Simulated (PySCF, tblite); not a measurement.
**C₄H₁₂B₂N₂O: geometry, infrared bands and NMR shifts**

Aim: predict the infrared bands and NMR shifts of C₄H₁₂B₂N₂O (`COB(N)NBC1CC1`).

Programs: tblite 0.8.0 and PySCF 2.14.0, with density-fitted response routines of our own. Each step states its level of theory. These are calculated values for one molecule in the gas phase, unless marked as measured. Atoms count from 0, in the outputs and in this text.

## 1. The starting structure

21 atoms, charge 0, multiplicity 1; geometry from: force field or distance geometry start.

Bonds of the start (Å): C0–O1 1.37, O1–B2 1.48, B2–N3 1.55, B2–N4 1.46, N4–B5 1.47, B5–C6 1.60, C6–C7 1.51, C7–C8 1.53, C8–C6 1.49, C0–H9 1.10, C0–H10 1.12, C0–H11 1.13, N3–H12 1.05, N3–H13 1.03, N4–H14 1.01, B5–H15 1.19, C6–H16 1.12, C7–H17 1.09, C7–H18 1.11, C8–H19 1.09, C8–H20 1.12.

## 2. Optimising the geometry with GFN2-xTB

The job: settings as JSON, then the geometry in Å.

```
{"job": {"kind": "relax", "xc": "GFN2-xTB", "basis": "xTB"}, "charge": 0, "multiplicity": 1}
C     -3.736700    -0.680400    -0.348500
O     -2.518200    -1.183700     0.027100
B     -1.459300    -0.159200     0.100200
N     -1.945500     1.269700    -0.239000
N     -0.309700    -0.318800     0.990800
B      0.951100    -0.854600     0.448800
C      2.254500     0.069400     0.568000
C      2.673400     0.750800    -0.708300
C      3.538500    -0.340000    -0.078000
H     -3.746700     0.403400    -0.535400
H     -4.061600    -1.214300    -1.282100
H     -4.549900    -0.886400     0.408300
H     -1.850800     1.909400     0.588600
H     -1.528900     1.622300    -1.113000
H     -0.387800    -0.083700     1.972800
H      1.042800    -2.021000     0.247800
H      2.342700     0.699200     1.492800
H      2.976600     1.792800    -0.600200
H      2.193500     0.399500    -1.648500
H      3.644600    -1.268600    -0.640700
H      4.468600     0.110900     0.348200
```

Started as:

```
$ OMP_NUM_THREADS=1 python probes_run.py task.json out
```

This one command runs all jobs of the session in turn.

The program printed:

```text
step      E/eV     max force
  0    -736.03739    3.654
  1    -736.61387    1.952
  2    -736.90248    1.848
  3    -737.01682    0.874
  4    -737.11325    0.795
  5    -737.17789    0.837
  6    -737.31152    1.057
  7    -737.38871    0.770
  8    -737.47621    0.651
  9    -737.53613    0.759
 10    -737.61503    0.963
 11    -737.67050    1.038
 12    -737.72308    0.516
 13    -737.76251    0.473
 14    -737.80725    0.443
 15    -737.82536    0.359
 16    -737.84962    0.436
 17    -737.87195    0.455
 18    -737.89494    0.409
 19    -737.91196    0.365
 20    -737.92644    0.392
 21    -737.94332    0.412
 22    -737.96478    0.410
 23    -737.98816    0.402
 24    -738.01216    0.472
 25    -738.03894    0.841
 26    -738.07486    0.624
 27    -738.11721    0.736
 28    -738.11541    1.778
 29    -738.16605    0.358
 30    -738.18722    0.289
 31    -738.22806    1.280
 32    -738.25356    0.319
 33    -738.27607    0.275
 34    -738.29931    0.611
 35    -738.31434    0.331
 36    -738.32408    0.242
 37    -738.33536    0.175
 38    -738.34114    0.200
 39    -738.34955    0.224
 40    -738.35788    0.223
 41    -738.36759    0.204
 42    -738.37614    0.195
 43    -738.38402    0.189
 44    -738.39139    0.181
 45    -738.39749    0.563
 46    -738.40138    0.326
 47    -738.41139    0.237
 48    -738.41762    0.257
 49    -738.42440    0.264
 50    -738.42931    0.162
 51    -738.43781    0.230
 52    -738.44381    0.311
 53    -738.45050    0.301
 54    -738.45741    0.250
 55    -738.46545    0.218
 56    -738.47397    0.231
 57    -738.48276    0.201
 58    -738.49147    0.222
 59    -738.50149    0.279
 60    -738.51335    0.431
 61    -738.52581    0.260
 62    -738.53630    0.458
 63    -738.54626    0.383
 64    -738.55594    0.243
 65    -738.56424    0.328
 66    -738.57200    0.220
 67    -738.57849    0.201
 68    -738.58632    0.218
 69    -738.59674    0.314
 70    -738.60575    0.310
 71    -738.61106    0.247
 72    -738.61661    0.299
 73    -738.62139    0.155
 74    -738.62431    0.104
 75    -738.62700    0.098
 76    -738.62877    0.100
 77    -738.63115    0.098
 78    -738.63297    0.082
 79    -738.63449    0.071
 80    -738.63554    0.062
 81    -738.63630    0.059
 82    -738.63699    0.052
 83    -738.63789    0.075
 84    -738.63905    0.097
 85    -738.64037    0.089
 86    -738.64167    0.087
 87    -738.64296    0.093
 88    -738.64439    0.099
 89    -738.64592    0.081
 90    -738.64740    0.102
 91    -738.64870    0.111
 92    -738.64987    0.102
 93    -738.65100    0.107
 94    -738.65222    0.097
 95    -738.65365    0.080
 96    -738.65517    0.105
 97    -738.65679    0.154
 98    -738.65802    0.084
 99    -738.65897    0.067
100    -738.65973    0.071
101    -738.66073    0.079
102    -738.66203    0.076
103    -738.66379    0.093
104    -738.66589    0.109
105    -738.66775    0.111
106    -738.66986    0.136
107    -738.67186    0.150
108    -738.67531    0.159
109    -738.67786    0.153
110    -738.68207    0.154
111    -738.68572    0.174
112    -738.68885    0.190
113    -738.69436    0.135
114    -738.69922    0.122
115    -738.70269    0.137
116    -738.70519    0.103
117    -738.70742    0.099
118    -738.71043    0.117
119    -738.71370    0.131
120    -738.71591    0.145
121    -738.71674    0.101
122    -738.71795    0.109
123    -738.71879    0.094
124    -738.71995    0.052
125    -738.72055    0.064
126    -738.72166    0.063
127    -738.72282    0.084
128    -738.72409    0.069
129    -738.72510    0.111
130    -738.72597    0.076
131    -738.72663    0.051
132    -738.72706    0.037
133    -738.72742    0.035
134    -738.72775    0.036
135    -738.72808    0.039
136    -738.72839    0.032
137    -738.72870    0.038
138    -738.72902    0.035
139    -738.72941    0.036
140    -738.72984    0.044
141    -738.73023    0.072
142    -738.73064    0.081
143    -738.73114    0.101
144    -738.73181    0.086
145    -738.73267    0.082
146    -738.73350    0.057
147    -738.73416    0.055
148    -738.73477    0.057
149    -738.73555    0.062
150    -738.73652    0.071
151    -738.73742    0.065
152    -738.73806    0.085
153    -738.73864    0.049
154    -738.73906    0.045
155    -738.73952    0.037
156    -738.73980    0.043
157    -738.74005    0.036
158    -738.74025    0.031
159    -738.74045    0.033
160    -738.74061    0.030
161    -738.74076    0.032
162    -738.74096    0.039
163    -738.74126    0.066
164    -738.74167    0.081
165    -738.74210    0.060
166    -738.74247    0.047
167    -738.74278    0.038
168    -738.74305    0.046
169    -738.74337    0.053
170    -738.74372    0.048
171    -738.74405    0.032
172    -738.74429    0.035
173    -738.74447    0.028
174    -738.74461    0.024
175    -738.74472    0.023
176    -738.74480    0.026
177    -738.74488    0.021
178    -738.74498    0.023
179    -738.74507    0.024
180    -738.74522    0.027
181    -738.74540    0.031
182    -738.74560    0.030
183    -738.74579    0.026
184    -738.74598    0.036
185    -738.74624    0.045
186    -738.74660    0.051
187    -738.74707    0.056
188    -738.74760    0.061
189    -738.74788    0.044
190    -738.74805    0.052
191    -738.74826    0.025
192    -738.74845    0.025
193    -738.74859    0.027
194    -738.74876    0.030
195    -738.74896    0.034
196    -738.74922    0.038
197    -738.74957    0.050
198    -738.74996    0.052
199    -738.75041    0.057
200    -738.75082    0.043
201    -738.75128    0.037
202    -738.75155    0.039
203    -738.75185    0.033
204    -738.75210    0.032
205    -738.75229    0.034
206    -738.75244    0.027
207    -738.75255    0.025
208    -738.75265    0.025
209    -738.75268    0.026
210    -738.75272    0.013
211    -738.75275    0.017
212    -738.75279    0.012
213    -738.75282    0.014
214    -738.75286    0.016
215    -738.75287    0.012
216    -738.75288    0.007
```

Step by step: (not every step is listed)

| step | energy from step 0 (eV) | largest force (eV/Å) |
| --- | --- | --- |
| 0 | 0.0000 | 3.6542 |
| 1 | -0.5765 | 1.9518 |
| 2 | -0.8651 | 1.8479 |
| 3 | -0.9794 | 0.8742 |
| 4 | -1.0759 | 0.7950 |
| 5 | -1.1405 | 0.8369 |
| 6 | -1.2741 | 1.0569 |
| 7 | -1.3513 | 0.7702 |
| 8 | -1.4388 | 0.6514 |
| 28 | -2.0780 | 1.7778 |
| 48 | -2.3802 | 0.2569 |
| 68 | -2.5489 | 0.2177 |
| 88 | -2.6070 | 0.0990 |
| 108 | -2.6379 | 0.1588 |
| 128 | -2.6867 | 0.0689 |
| 148 | -2.6974 | 0.0565 |
| 168 | -2.7057 | 0.0462 |
| 188 | -2.7102 | 0.0606 |
| 208 | -2.7153 | 0.0254 |
| 211 | -2.7154 | 0.0166 |
| 212 | -2.7154 | 0.0124 |
| 213 | -2.7154 | 0.0145 |
| 214 | -2.7155 | 0.0157 |
| 215 | -2.7155 | 0.0122 |
| 216 | -2.7155 | 0.0075 |

Close pairs (by a distance rule), those that changed most:

| bond | before (Å) | after (Å) | change (Å) |
| --- | --- | --- | --- |
| B2–N3 | 1.547 | 1.413 | -0.134 |
| O1–B2 | 1.475 | 1.362 | -0.113 |
| N4–B5 | 1.473 | 1.400 | -0.073 |
| N3–H12 | 1.050 | 1.003 | -0.047 |
| C7–C8 | 1.528 | 1.486 | -0.042 |
| B5–C6 | 1.602 | 1.562 | -0.040 |
| C8–H20 | 1.118 | 1.080 | -0.038 |
| C6–H16 | 1.122 | 1.088 | -0.035 |

The final coordinates are the input of the step that follows.

## 3. Infrared spectrum with GFN2-xTB

The job: settings as JSON, then the geometry in Å.

```
{"job": {"kind": "ir", "xc": "GFN2-xTB", "basis": "xTB"}, "charge": 0, "multiplicity": 1}
C     -3.432135    -0.967644    -0.747205
O     -2.083466    -0.670015    -0.506985
B     -1.680803     0.376817     0.265752
N     -2.580407     1.262167     0.900926
N     -0.261125     0.585012     0.437814
B      0.816578    -0.139464    -0.085459
C      2.277607     0.299210     0.252124
C      3.375723     0.160695    -0.780942
C      3.372401    -0.734995     0.404984
H     -3.942136    -0.138495    -1.250242
H     -3.462100    -1.845622    -1.394400
H     -3.964324    -1.194303     0.183436
H     -2.283849     2.031995     1.471547
H     -3.578466     1.184642     0.834773
H     -0.031572     1.376661     1.023118
H      0.596549    -1.062234    -0.769193
H      2.397922     1.162333     0.903137
H      4.121133     0.940859    -0.839052
H      3.111606    -0.260394    -1.738846
H      3.106408    -1.770888     0.260521
H      4.115535    -0.579396     1.173722
```

The program printed:

```text
mode    cm-1     km/mol
  1      40.5      2.17
  2      63.7      1.89
  3      81.6      0.79
  4     102.8      0.39
  5     136.4      0.05
  6     172.6      2.80
  7     209.1      0.68
  8     268.9      0.80
  9     280.0      0.68
 10     290.3      0.00
 11     371.2    209.32
 12     422.4      1.03
 13     446.3      0.20
 14     516.4      7.75
 15     538.5     29.15
 16     706.9    224.33
 17     776.4      3.32
 18     799.8      1.04
 19     809.5      0.41
 20     823.5      7.01
 21     862.4     14.32
 22     863.9     11.30
 23     931.6      0.28
 24     989.7     17.00
 25    1049.3     51.53
 26    1062.1     43.61
 27    1063.9      0.71
 28    1083.0     34.30
 29    1096.8      5.80
 30    1122.1      0.08
 31    1127.9      1.24
 32    1155.1      2.25
 33    1167.8      0.00
 34    1218.4    125.64
 35    1256.6     88.83
 36    1264.9    214.17
 37    1301.9    387.46
 38    1364.7     33.78
 39    1410.3    212.22
 40    1419.8    646.70
 41    1442.3      0.79
 42    1483.4      2.73
 43    1486.8     11.85
 44    1487.5     13.27
 45    1536.0    138.59
 46    2649.8    123.18
 47    2906.4     57.79
 48    2922.1     55.66
 49    2985.1     27.52
 50    2994.1     67.76
 51    3071.1     24.98
 52    3077.5     48.15
 53    3090.7     25.03
 54    3103.3     78.83
 55    3423.0      9.88
 56    3529.6      1.29
 57    3569.2      1.22
```

Which atoms move in the most intense modes:

| cm⁻¹ | km/mol | atoms |
| --- | --- | --- |
| 371 | 209.3 | H13 42 %, H12 36 %, N3 20 % |
| 707 | 224.3 | H14 36 %, B5 23 %, N4 18 %, H15 13 % |
| 1218 | 125.6 | H14 42 %, B5 17 % |
| 1265 | 214.2 | H16 27 %, B2 21 %, C8 10 %, C7 10 % |
| 1302 | 387.5 | B2 37 %, B5 13 % |
| 1410 | 212.2 | H9 22 %, H11 22 %, H10 21 % |
| 1420 | 646.7 | N4 24 %, B5 18 %, B2 13 %, H14 12 % |
| 1536 | 138.6 | H13 40 %, H12 40 %, N3 14 % |

## 4. Shielding tensors: PBE0/pcSseg-1

Settings changed since step 3:

```diff
@@ -1,2 +1,2 @@
-{"job": {"kind": "ir", "xc": "GFN2-xTB", "basis": "xTB"}, "charge": 0, "multiplicity": 1}
+{"job": {"kind": "nmr", "xc": "PBE0", "basis": "pcSseg-1"}, "charge": 0, "multiplicity": 1}
 C     -3.432135    -0.967644    -0.747205
```

Method: GIAO PBE0/pcSseg-1 NMR shielding, non-relativistic, gas phase.

The program printed:

```text
coarse grid: 17168 points
cycle   1  E = -393.5230508413  dE =  1.223e+00  |g| = 7.556e-01  |ddm| = 3.859e+00
cycle   2  E = -393.4474020833  dE =  7.565e-02  |g| = 1.008e+00  |ddm| = 1.354e+00
cycle   3  E = -393.6439758274  dE = -1.966e-01  |g| = 1.148e-01  |ddm| = 8.109e-01
cycle   4  E = -393.6460773011  dE = -2.101e-03  |g| = 4.404e-02  |ddm| = 9.112e-02
cycle   5  E = -393.6464371249  dE = -3.598e-04  |g| = 1.073e-02  |ddm| = 3.209e-02
cycle   6  E = -393.6464620688  dE = -2.494e-05  |g| = 2.592e-03  |ddm| = 9.704e-03
cycle   7  E = -393.6464635461  dE = -1.477e-06  |g| = 6.548e-04  |ddm| = 2.528e-03
final grid: 164904 points
cycle   8  E = -393.7013888884  dE = -5.343e-05  |g| = 1.326e-02  |ddm| = 3.541e-02
cycle   9  E = -393.7013618668  dE =  2.702e-05  |g| = 1.797e-02  |ddm| = 2.002e-02
cycle  10  E = -393.7014261788  dE = -6.431e-05  |g| = 1.773e-03  |ddm| = 1.115e-02
cycle  11  E = -393.7014268353  dE = -6.565e-07  |g| = 2.546e-04  |ddm| = 1.462e-03
cycle  12  E = -393.7014268466  dE = -1.131e-08  |g| = 9.234e-05  |ddm| = 2.575e-04
cycle  13  E = -393.7014268486  dE = -2.027e-09  |g| = 1.785e-05  |ddm| = 8.965e-05
cycle  14  E = -393.7014268487  dE = -6.821e-11  |g| = 5.514e-06  |ddm| = 1.696e-05
converged SCF energy = -393.7014268487

GIAO shielding tensors (ppm)
atom      isotropic    diamagn.    paramagn.     s11        s22        s33       span
  0 C      133.950     239.723    -105.773    107.470    110.191    184.190     76.720
  1 O      275.125     399.561    -124.436    161.550    301.096    362.729    201.179
  2 B       79.254     198.051    -118.797     63.791     78.934     95.037     31.246
  3 N      215.243     318.251    -103.008    185.412    214.170    246.147     60.735
  4 N      125.401     324.186    -198.785     12.079    166.250    197.875    185.796
  5 B       54.684     194.343    -139.658      9.621     43.834    110.597    100.976
  6 C      177.736     248.228     -70.492    137.004    167.709    228.495     91.491
  7 C      181.248     254.243     -72.995    153.723    178.381    211.641     57.919
  8 C      181.132     254.303     -73.172    153.538    178.196    211.661     58.123
  9 H       28.043      27.544       0.499     24.323     25.712     34.094      9.771
 10 H       27.645      27.427       0.218     23.169     25.844     33.921     10.753
 11 H       28.042      27.516       0.526     24.321     25.705     34.102      9.781
 12 H       29.864      32.509      -2.645     23.448     27.692     38.451     15.004
 13 H       29.689      30.581      -0.891     22.625     27.711     38.732     16.107
 14 H       27.034      36.465      -9.430     21.961     28.174     30.968      9.007
 15 H       26.938      34.652      -7.714     23.932     24.809     32.074      8.142
 16 H       32.005      33.257      -1.252     25.121     30.409     40.484     15.363
 17 H       31.101      30.282       0.819     25.347     26.884     41.071     15.724
 18 H       31.249      32.055      -0.806     25.334     27.947     40.466     15.132
 19 H       31.239      32.040      -0.801     25.312     27.935     40.472     15.160
 20 H       31.099      30.271       0.829     25.332     26.897     41.069     15.737
```

Run time: 90 s. Hardware: 1 thread of Arm Neoverse N1, shared host; peak memory 0.95 GiB.

Shifts follow as δ = σ(reference) − σ, with reference shieldings (ppm) from runs at the same level and on the same kind of geometry: ¹H TMS 31.72, ¹³C TMS 186.9, ¹⁵N NH3 267.7, ¹⁷O H2O 336.1, ¹¹B BF3·OEt2 100.1. The references are single molecules in the gas phase, so shifts against H2O, NH3, PH3, H3PO4 or CFCl3 are not on the usual liquid scales and can be off by tens of ppm. Atoms listed in one row are averaged.

| atoms | environment | σ (ppm) | δ (ppm) | δ scaled to CDCl3 |
| --- | --- | --- | --- | --- |
| C0 | methyl carbon bonded to O | 134.0 | 53.0 | 49.8 |
| C6 | three-membered-ring carbon | 177.7 | 9.2 | 7.1 |
| C7, C8 | three-membered-ring carbon | 181.2 | 5.7 | 3.7 |
| H15 | hydrogen on a boron bonded to C, N | 26.94 | 4.78 | – |
| H14 | hydrogen on a nitrogen bonded to 2 B | 27.03 | 4.68 | – |
| H9, H10, H11 | hydrogen on a methyl carbon bonded to O | 27.91 | 3.81 | 3.69 |
| H12, H13 | hydrogen on a nitrogen bonded to B | 29.78 | 1.94 | – |
| H17, H20 | hydrogen on a three-membered-ring carbon | 31.10 | 0.62 | 0.69 |
| H18, H19 | hydrogen on a three-membered-ring carbon | 31.24 | 0.47 | 0.55 |
| H16 | hydrogen on a three-membered-ring carbon | 32.00 | -0.29 | -0.17 |
| O1 | oxygen bonded to C, B | 275.1 | 61.0 | – |
| B5 | boron bonded to C, N, H | 54.7 | 45.4 | – |
| B2 | boron bonded to 2 N, O | 79.3 | 20.8 | – |
| N4 | nitrogen bonded to 2 B, H | 125.4 | 142.3 | – |
| N3 | nitrogen bonded to B, 2 H | 215.2 | 52.5 | – |

The scaled column applies a straight-line fit of computed shieldings to shifts measured in CDCl3 (root-mean-square error 0.16 ppm for H, 1.9 ppm for C).

The run also stored atomic charges by several schemes (e):

| atoms | Mulliken | IAO | Hirshfeld | ESP fit |
| --- | --- | --- | --- | --- |
| C0 | -0.03 | -0.20 | -0.03 | -0.21 |
| O1 | -0.51 | -0.41 | -0.18 | -0.42 |
| B2 | 0.59 | 0.45 | 0.23 | 1.03 |
| N3 | -0.50 | -0.61 | -0.27 | -1.20 |
| N4 | -0.52 | -0.46 | -0.23 | -0.90 |
| B5 | 0.41 | 0.14 | 0.14 | 0.33 |
| C6 | -0.47 | -0.27 | -0.12 | -0.16 |
| C7, C8 | -0.21 | -0.28 | -0.09 | -0.30 |

Mayer bond orders: C0–O1 0.91, O1–B2 1.11, B2–N3 1.20, B2–N4 1.04, N4–B5 1.26, B5–C6 0.93, C6–C7 0.95, C7–C8 0.99, C8–C6 0.95.

Ring of atoms C6, C7, C8: NICS(0) -44.2, NICS(1) -8.3, NICS(1)zz -24.2 ppm (means of both faces).

In rings of three or four atoms NICS is ruled by the nearby σ bonds, so it says little on aromaticity.

The fields below are evaluated on a grid from the run's orbitals.

Frontier orbitals at PBE0/pcSseg-1, with the share of their density that lies nearest to each atom:

| orbital | energy (eV) | lies on |
| --- | --- | --- |
| HOMO | -7.34 | N3, N4 about 29 % each; C6 9 % |
| LUMO | 0.58 | B5 42 %; H15 12 %; B2 9 % |

ELF in a plane through or near 13 of the atoms.

Ten even steps from ' ' (0.00) to '@' (1.00):
```
                                                        
                                                        
                                                        
                                  **%%**                
                ....      ::::  ..@@@@@@::              
              --@@@@++  ..@@@@    @@@@@@::....          
              ##@@@@@@  --@@@@==  ++**--%%@@@@--        
              ++@@@@%%  ..%%%%**::##**--@@@@@@--        
              ::##****--::**--%%++::%%****%%==          
          ..--==::######..@@++%%--++::..                
        ..++%%##++==%%..%%----..::%%%%++::==--..        
        ::**%%**..  ::%%@@@@==  ++++++%%::--++..        
        ..----::    ..@@@@@@##  ##@@####==----..        
                      @@@@@@**  ==++::--@@@@==          
                      **@@%%::        **@@@@@@::        
                        ....          %%@@@@@@::        
                                      ::####::          
                                                        
                                                        
                                                        
```
The map spans 13.5 Å across and 10.2 Å up, centred on the molecule. Atoms in the plane (x, y in Å): C0 (3.4, -1.2), O1 (2.1, -0.8), B2 (1.7, 0.5), N3 (2.6, 1.6), N4 (0.3, 0.7), B5 (-0.8, -0.2), C6 (-2.3, 0.4), H10 (3.5, -2.3), H12 (2.3, 2.5), H13 (3.6, 1.5), H14 (0.0, 1.7), H15 (-0.6, -1.3), H16 (-2.4, 1.5).

log10 of the density (e/Å³) in the same plane.

Ten even steps from '0' (-4.0) to '9' (1.8):
```
0000000000000000000000000000
0000000000000000000000000000
0000000000000000011100000000
0000000001000111234321000000
0000001222222333356543210000
0000002344333444467654320000
0000123456544665467766431000
0001234567655776667876531000
0012344577656797677665431000
0023456679766777696544432100
0023457766669665677655542100
0023456655567654689777653200
0012445544467654577798643100
0001334433355543455677542100
0000122222233332334566532000
0000011111122221123455431000
0000000000001000012233210000
0000000000000000000111100000
0000000000000000000000000000
0000000000000000000000000000
```
The map spans 13.5 Å across and 10.2 Å up, centred on the molecule. Atoms in the plane (x, y in Å): C0 (3.4, -1.2), O1 (2.1, -0.8), B2 (1.7, 0.5), N3 (2.6, 1.6), N4 (0.3, 0.7), B5 (-0.8, -0.2), C6 (-2.3, 0.4), H10 (3.5, -2.3), H12 (2.3, 2.5), H13 (3.6, 1.5), H14 (0.0, 1.7), H15 (-0.6, -1.3), H16 (-2.4, 1.5).

On the surface of density 0.002 e/bohr³ the electrostatic potential runs from -1.59 V near O1 to 1.77 V near H12.

## 5. Summary of results

```
                                                               quantity                                          value
                              strongest single infrared mode (GFN2-xTB)                          1420 cm⁻¹, 647 km/mol
                                           zero-point energy (GFN2-xTB)                                 107.8 kcal/mol
¹³C shifts against TMS (PBE0/pcSseg-1, means over atoms taken as alike)                             53.0, 9.2, 5.7 ppm
 ¹H shifts against TMS (PBE0/pcSseg-1, means over atoms taken as alike)  4.78, 4.68, 3.81, 1.94, 0.62, 0.47, -0.29 ppm
                                 ¹⁷O shifts against H2O (PBE0/pcSseg-1)                                       61.0 ppm
                            ¹¹B shifts against BF3·OEt2 (PBE0/pcSseg-1)                                 45.4, 20.8 ppm
                                 ¹⁵N shifts against NH3 (PBE0/pcSseg-1)                                142.3, 52.5 ppm
                                  surface potential, least and greatest                             -1.59 V and 1.77 V
```

Over 216 steps the energy fell by 2.715 eV; of the close pairs, B2–N3 changed most, 1.547 to 1.413 Å. All 57 modes are real, so the xTB geometry is a minimum. The strongest single mode, at 1420 cm⁻¹, is spread over several atoms, N4, B5, B2, H14 among them. Unscaled tight-binding wavenumbers are off by several per cent, some by more. Its intensities can rank the bands wrongly. At PBE0/pcSseg-1: Shielding is most anisotropic at O1 (span 201 ppm, paramagnetic term -124 ppm).
